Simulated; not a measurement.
# FNi: the cost of one run

Program: an electronic-structure code. Level of theory: CCSD on Hartree-Fock, scalar-relativistic (X2C), Gaussian basis aug-cc-pVTZ-DK. These are calculated values, not measurements.

## Step 1: Starting point

Bond lengths: Ni1–F2 1.720 Å.

Coordinates:

```xyz
2

Ni    0.0000    0.0000    0.0000
F     0.0000    0.0000    1.7200
```

## Step 2: Relaxing the atoms: FNi

Contents of input.yaml:

```yaml
relax:
  f_tol: 0.003
  max_steps: 200
crystal:
  periodic: [false, false, false]
  atoms:
    - { symbol: Ni, position_ang: [0.0, 0.0, 0.0] }
    - { symbol: F, position_ang: [0.0, 0.0, 1.72] }
magnetization:
  spin_polarized: false
  initial_magnetization: 1
basis:
  gaussian: { orbitals: aug-cc-pVTZ-DK.json }
hamiltonian:
  xc: hf
  pseudopotentials: { relativity: scalar }
correlation:
  method: ccsd
  electrons: outside_noble_gas
```

On the command line:

```bash
$ dft run input.yaml --threads 8 --pin off --max-ram 24576MiB --backend cpu --events-out ev --progress --plain --runs-dir out
```

Q: Estimate wall time and peak memory on 8 threads of Intel Xeon 6975P-C (Granite Rapids), shared host.

About 6.1 min, with a peak of 4.8 GiB.
